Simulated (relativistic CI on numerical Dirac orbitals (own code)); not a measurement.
# Ions with 76 electrons, Lv⁴⁰⁺ to Og⁴²⁺: levels along an isoelectronic sequence

Aim: follow the lowest levels of 76-electron ions as the nuclear charge grows, with one list of configurations.

Program: relativistic CI on numerical Dirac orbitals (own code) version 2. Level of theory: Dirac-Coulomb-Breit CI, KLI orbitals optimised for each configuration, model QED (radiative potential, 1s self-energy scaled to tabulated hydrogen-like ionisation energies). These are calculated values, not measurements, unless marked.

## Step 1: The system

```
electrons      : 76
ions           : Lv⁴⁰⁺, Ts⁴¹⁺, Og⁴²⁺
configurations : [Xe] 4f14 5d8; [Xe] 4f14 5d6 6s2; [Xe] 4f14 5d7 6s; [Xe] 4f14 5d7 5f; [Kr] 4d10 4f14 5s2 5p5 5d9; [Xe] 4f14 5d7 6p; [Kr] 4d10 4f14 5s2 5p4 5d10
```

## Step 2: Lv⁴⁰⁺ (Z = 116)

Settings of the run:

```ini
atom Lv  Z=116  charge=40  electrons=76
nucleus A=293  rms_radius_fm=6.1226
hamiltonian dirac-coulomb  breit=on  qed=on  c_scale=1
orbitals kli  potential=per-configuration
slater_scale 1
correlation none
mixing on
configurations
  [Xe] 4f14 5d8
  [Xe] 4f14 5d6 6s2
  [Xe] 4f14 5d7 6s
  [Xe] 4f14 5d7 5f
  [Kr] 4d10 4f14 5s2 5p5 5d9
  [Xe] 4f14 5d7 6p
  [Kr] 4d10 4f14 5s2 5p4 5d10
end
```

From the run's result record (rounded, not every field):

```text
{
  "status": "converged",
  "levels [i, E_cm, J2, conf, term, w_term, jj, w_jj, g, tau_s]": [
    [0, 0, 8, "5p6 5d8", "3F", 0.8396, "5d5/2^4", 0.9973, 1.206, "-"],
    [1, 22754.6, 4, "5p6 5d8", "1D", 0.4832, "5d5/2^4", 0.9991, 1.187, 82.07],
    [2, 78630.536, 0, "5p6 5d8", "1S", 0.54, "5d5/2^4", 0.9949, "-", 0.2182],
    [3, 371040.83, 6, "5p6 5d8", "3F", 0.9999, "5d3/2^3 5d5/2^5", 0.9999, 1.079, 8.414e-07],
    [4, 397670, 4, "5p6 5d8", "3P", 0.5057, "5d3/2^3 5d5/2^5", 0.9978, 1.154, 1.439e-06],
    [5, 409152.18, 2, "5p6 5d8", "3P", 0.9996, "5d3/2^3 5d5/2^5", 0.9996, 1.497, 1.17e-06],
    [6, 414927.73, 8, "5p6 5d8", "1G", 0.8395, "5d3/2^3 5d5/2^5", 0.9973, 1.035, 3.076e-06],
    [7, 763965.29, 4, "5p6 5d8", "3F", 0.6339, "5d3/2^2 5d5/2^6", 0.9981, 0.8122, 5.508e-07],
    [8, 831224.66, 0, "5p6 5d8", "3P", 0.5413, "5d3/2^2 5d5/2^6", 0.9957, "-", 4.556e-07],
    [9, 1749868.9, 8, "5p6 5d7 5f", "3G*", 0.2814, "5d5/2^3 5f5/2", 0.9837, 1.128, 4.159e-10],
    [10, 1759162.8, 6, "5p6 5d7 5f", "3D*", 0.1921, "5d5/2^3 5f5/2", 0.9041, 1.253, 3.911e-10],
    [11, 1760921.8, 10, "5p6 5d7 5f", "5G*", 0.2702, "5d5/2^3 5f5/2", 0.9353, 1.161, 1.414e-08],
    [12, 1766065.5, 4, "5p6 5d7 5f", "3P*", 0.2437, "5d5/2^3 5f5/2", 0.9582, 1.518, 1.294e-09],
    [13, 1774386.2, 4, "5p6 5d7 5f", "3F*", 0.419, "5d5/2^3 5f5/2", 0.9481, 0.9327, 5.749e-10],
    [14, 1778807.4, 12, "5p6 5d7 5f", "3H*", 0.2441, "5d5/2^3 5f5/2", 0.9597, 1.123, "-"],
    [15, 1783036.5, 14, "5p6 5d7 5f", "3I*", 0.3271, "5d5/2^3 5f5/2", 0.9837, 1.088, "-"],
    [16, 1786971.4, 2, "5p6 5d7 5f", "3D*", 0.5791, "5d5/2^3 5f5/2", 0.9546, 0.7448, 2.331e-10],
    [17, 1797206.3, 8, "5p6 5d7 5f", "3G*", 0.3052, "5d5/2^3 5f5/2", 0.9599, 1.048, 1.913e-09],
    [18, 1805659.8, 6, "5p6 5d7 5f", "3F*", 0.3018, "5d5/2^3 5f5/2", 0.9503, 1.011, 1.547e-09],
    [19, 1817969.7, 0, "5p6 5d7 5f", "3P*", 0.6136, "5d5/2^3 5f5/2", 0.9898, "-", 5.858e-09],
    "... 20 more rows left out ..."
  ],
  "lines, the strongest and those to the lowest levels [upper, lower, type, S_au, A_per_s, branching]": [
    [3, 0, "M1", 5.588, 1.1e+06, 0.9254],
    [3, 1, "M1", 0.531, 8.645e+04, 0.07274],
    [4, 1, "M1", 2.408, 6.845e+05, 0.9851],
    [5, 1, "M1", 1.073, 5.566e+05, 0.6512],
    [5, 2, "M1", 0.9041, 2.935e+05, 0.3434],
    [6, 0, "M1", 1.491, 3.192e+05, 0.9819],
    [14, 0, "M2", 2.307e-05, 3540, "-"],
    [28, 0, "M2", 0.00072, 1.38e+05, 0.9327],
    [35, 0, "M2", 3.426e-05, 8015, 0.4333],
    [38, 0, "E1", 0.3043, 6.659e+11, 0.96]
  ],
  "n_levels_all": 414,
  "total_energy [Ha]": -51273.985848,
  "configurations [conf, odd, states, E_av_cm, breit_Ha, qed_Ha, corr_Ha]": [
    ["5p6 5d8", 0, 45, 320702, 91.69, 64.55, "-"],
    ["5p6 5d6 6s2", 0, 210, 5.21772e+06, 91.71, 64.63, "-"],
    ["5p6 5d7 6s", 0, 240, 2.7516e+06, 91.7, 64.59, "-"],
    ["5p6 5d7 5f", 1, 1680, 2.35266e+06, 91.65, 64.55, "-"],
    ["5p5 5d9", 1, 60, 2.94854e+06, 91.62, 64.53, "-"],
    ["5p6 5d7 6p", 1, 720, 3.93894e+06, 91.7, 64.56, "-"],
    ["5p4 5d10", 0, 15, 5.6007e+06, 91.55, 64.51, "-"]
  ],
  "radial 5p6 5d8 [Ha, bohr]": {"<r^-3>(5d)": 329.67, "<r^1>(5d)": 0.49878, "<r^2>(5d)": 0.28024, "<r^4>(5d)": 0.10881, "F2(5d,5d)": 0.94193, "F4(5d,5d)": 0.65296, "zeta(5d)": 0.69315}
}
```

Wall time 0.69 s (1 thread, shared host).

## Step 3: Ts⁴¹⁺ (Z = 117)

The settings differ from step 2 so:

```diff
@@ -1,3 +1,3 @@
-atom Lv  Z=116  charge=40  electrons=76
-nucleus A=293  rms_radius_fm=6.1226
+atom Ts  Z=117  charge=41  electrons=76
+nucleus A=294  rms_radius_fm=6.1289
 hamiltonian dirac-coulomb  breit=on  qed=on  c_scale=1
```

From the record:

```text
{
  "status": "converged",
  "levels [i, E_cm, J2, conf, term, w_term, jj, w_jj, g, tau_s]": [
    [0, 0, 8, "5p6 5d8", "3F", 0.8383, "5d5/2^4", 0.9975, 1.205, "-"],
    [1, 23092.27, 4, "5p6 5d8", "1D", 0.4831, "5d5/2^4", 0.9991, 1.187, 81.04],
    [2, 79979.442, 0, "5p6 5d8", "1S", 0.5423, "5d5/2^4", 0.9952, "-", 0.2124],
    [3, 391813.27, 6, "5p6 5d8", "3F", 0.9999, "5d3/2^3 5d5/2^5", 0.9999, 1.078, 7.157e-07],
    [4, 418888.33, 4, "5p6 5d8", "3P", 0.5056, "5d3/2^3 5d5/2^5", 0.998, 1.154, 1.224e-06],
    [5, 430551.81, 2, "5p6 5d8", "3P", 0.9997, "5d3/2^3 5d5/2^5", 0.9997, 1.497, 9.93e-07],
    [6, 436315.9, 8, "5p6 5d8", "1G", 0.8382, "5d3/2^3 5d5/2^5", 0.9974, 1.036, 2.628e-06],
    [7, 805873.68, 4, "5p6 5d8", "3F", 0.6353, "5d3/2^2 5d5/2^6", 0.9982, 0.8113, 4.695e-07],
    [8, 874184.62, 0, "5p6 5d8", "3P", 0.5435, "5d3/2^2 5d5/2^6", 0.9959, "-", 3.909e-07],
    [9, 1785535.2, 8, "5p6 5d7 5f", "3G*", 0.2826, "5d5/2^3 5f5/2", 0.9856, 1.127, 3.586e-10],
    [10, 1796022.8, 6, "5p6 5d7 5f", "3F*", 0.1933, "5d5/2^3 5f5/2", 0.9185, 1.25, 3.324e-10],
    [11, 1796981.1, 10, "5p6 5d7 5f", "5G*", 0.2666, "5d5/2^3 5f5/2", 0.9385, 1.159, 6.985e-09],
    [12, 1802268.8, 4, "5p6 5d7 5f", "3P*", 0.2492, "5d5/2^3 5f5/2", 0.966, 1.527, 1.132e-09],
    [13, 1810870.4, 4, "5p6 5d7 5f", "3F*", 0.4308, "5d5/2^3 5f5/2", 0.9573, 0.9191, 4.189e-10],
    "... 26 more rows left out ..."
  ],
  "n_levels_all": 414,
  "total_energy [Ha]": -52503.651109,
  "configurations [conf, odd, states, E_av_cm, breit_Ha, qed_Ha, corr_Ha]": [
    ["5p6 5d8", 0, 45, 337682, 95.04, 66.45, "-"],
    ["5p6 5d6 6s2", 0, 210, 5.36811e+06, 95.05, 66.53, "-"],
    ["5p6 5d7 6s", 0, 240, 2.8352e+06, 95.04, 66.49, "-"],
    ["5p6 5d7 5f", 1, 1680, 2.41828e+06, 95, 66.44, "-"],
    ["5p5 5d9", 1, 60, 3.06319e+06, 94.96, 66.42, "-"],
    ["5p6 5d7 6p", 1, 720, 4.08361e+06, 95.04, 66.46, "-"],
    ["5p4 5d10", 0, 15, 5.8134e+06, 94.88, 66.4, "-"]
  ]
}
```

It took 0.7 s on 1 thread, shared host.

## Step 4: Og⁴²⁺ (Z = 118)

The settings differ from step 3 so:

```diff
@@ -1,3 +1,3 @@
-atom Ts  Z=117  charge=41  electrons=76
-nucleus A=294  rms_radius_fm=6.1289
+atom Og  Z=118  charge=42  electrons=76
+nucleus A=295  rms_radius_fm=6.1352
 hamiltonian dirac-coulomb  breit=on  qed=on  c_scale=1
```

From the record:

```text
{
  "status": "converged",
  "levels [i, E_cm, J2, conf, term, w_term, jj, w_jj, g, tau_s]": [
    [0, 0, 8, "5p6 5d8", "3F", 0.837, "5d5/2^4", 0.9976, 1.205, "-"],
    [1, 23429.64, 4, "5p6 5d8", "1D", 0.483, "5d5/2^4", 0.9991, 1.187, 80.02],
    [2, 81326.306, 0, "5p6 5d8", "1S", 0.5444, "5d5/2^4", 0.9954, "-", 0.2069],
    [3, 413397.47, 6, "5p6 5d8", "3F", 0.9999, "5d3/2^3 5d5/2^5", 0.9999, 1.078, 6.103e-07],
    [4, 440917.25, 4, "5p6 5d8", "3P", 0.5055, "5d3/2^3 5d5/2^5", 0.9981, 1.154, 1.044e-06],
    [5, 452763.07, 2, "5p6 5d8", "3P", 0.9997, "5d3/2^3 5d5/2^5", 0.9997, 1.496, 8.45e-07],
    [6, 458514.33, 8, "5p6 5d8", "1G", 0.8369, "5d3/2^3 5d5/2^5", 0.9976, 1.036, 2.25e-06],
    [7, 849405.23, 4, "5p6 5d8", "3F", 0.6367, "5d3/2^2 5d5/2^6", 0.9983, 0.8105, 4.012e-07],
    [8, 918769.63, 0, "5p6 5d8", "3P", 0.5456, "5d3/2^2 5d5/2^6", 0.9962, "-", 3.361e-07],
    [9, 1821125.6, 8, "5p6 5d7 5f", "3G*", 0.2836, "5d5/2^3 5f5/2", 0.987, 1.126, 3.144e-10],
    [10, 1832714.5, 6, "5p6 5d7 5f", "3F*", 0.1983, "5d5/2^3 5f5/2", 0.93, 1.248, 2.562e-10],
    [11, 1832974.5, 10, "5p6 5d7 5f", "5G*", 0.2632, "5d5/2^3 5f5/2", 0.9414, 1.158, 4.057e-09],
    [12, 1838336.4, 4, "5p6 5d7 5f", "3P*", 0.2526, "5d5/2^3 5f5/2", 0.9712, 1.531, 9.456e-10],
    [13, 1847218.5, 4, "5p6 5d7 5f", "3F*", 0.4383, "5d5/2^3 5f5/2", 0.9641, 0.9112, 3.105e-10],
    "... 26 more rows left out ..."
  ],
  "n_levels_all": 414,
  "total_energy [Ha]": -53759.481027,
  "configurations [conf, odd, states, E_av_cm, breit_Ha, qed_Ha, corr_Ha]": [
    ["5p6 5d8", 0, 45, 355312, 98.5, 68.32, "-"],
    ["5p6 5d6 6s2", 0, 210, 5.51537e+06, 98.52, 68.41, "-"],
    ["5p6 5d7 6s", 0, 240, 2.91756e+06, 98.51, 68.36, "-"],
    ["5p6 5d7 5f", 1, 1680, 2.48496e+06, 98.46, 68.32, "-"],
    ["5p5 5d9", 1, 60, 3.18233e+06, 98.42, 68.29, "-"],
    ["5p6 5d7 6p", 1, 720, 4.22986e+06, 98.51, 68.33, "-"],
    ["5p4 5d10", 0, 15, 6.03441e+06, 98.34, 68.27, "-"]
  ]
}
```

It took 0.7 s on 1 thread, shared host.

## Step 5: Along the sequence

```csv
ion,lowest level,LS (%),jj (%),excitation 1 (cm⁻¹),excitation 2 (cm⁻¹),excitation 3 (cm⁻¹)
Lv⁴⁰⁺,5d8 3F4,84,100,22755,78631,371041
Ts⁴¹⁺,5d8 3F4,84,100,23092,79979,391813
Og⁴²⁺,5d8 3F4,84,100,23430,81326,413397
```

Levels followed by label (cm⁻¹):

| Z | 5d8 3F4 | 5d8 3F3 | 5d8 3P1 | 5d8 1G4 | 5d8 [5d3/2^2 5d5/2^6] J=2 |
| --- | --- | --- | --- | --- | --- |
| 116 | 0.0 | 371041 | 409152 | 414928 | 763965 |
| 117 | 0.0 | 391813 | 430552 | 436316 | 805874 |
| 118 | 0.0 | 413397 | 452763 | 458514 | 849405 |

## Step 6: Summary of results

| quantity | value |
| --- | --- |
| lowest level, first ion | 5d8 3F4 |
| lowest level, last ion | 5d8 3F4 |
| changes of the lowest level | none |
| interval 3F3 to 3F4 | 371000 to 413400 cm⁻¹ |
| mean jj purity of the low levels | 100 % |

**Reading.** The lowest level stays 5d8 3F4 throughout. The fine-structure interval of 5d8 3F grows as about Z to the power 6.3 over this range, steeper than the fourth power of a bare nucleus, since the screened charge grows faster than Z and higher orders in (Zα)² add to it. Only the listed configurations are in the model, so lower levels can be missing.
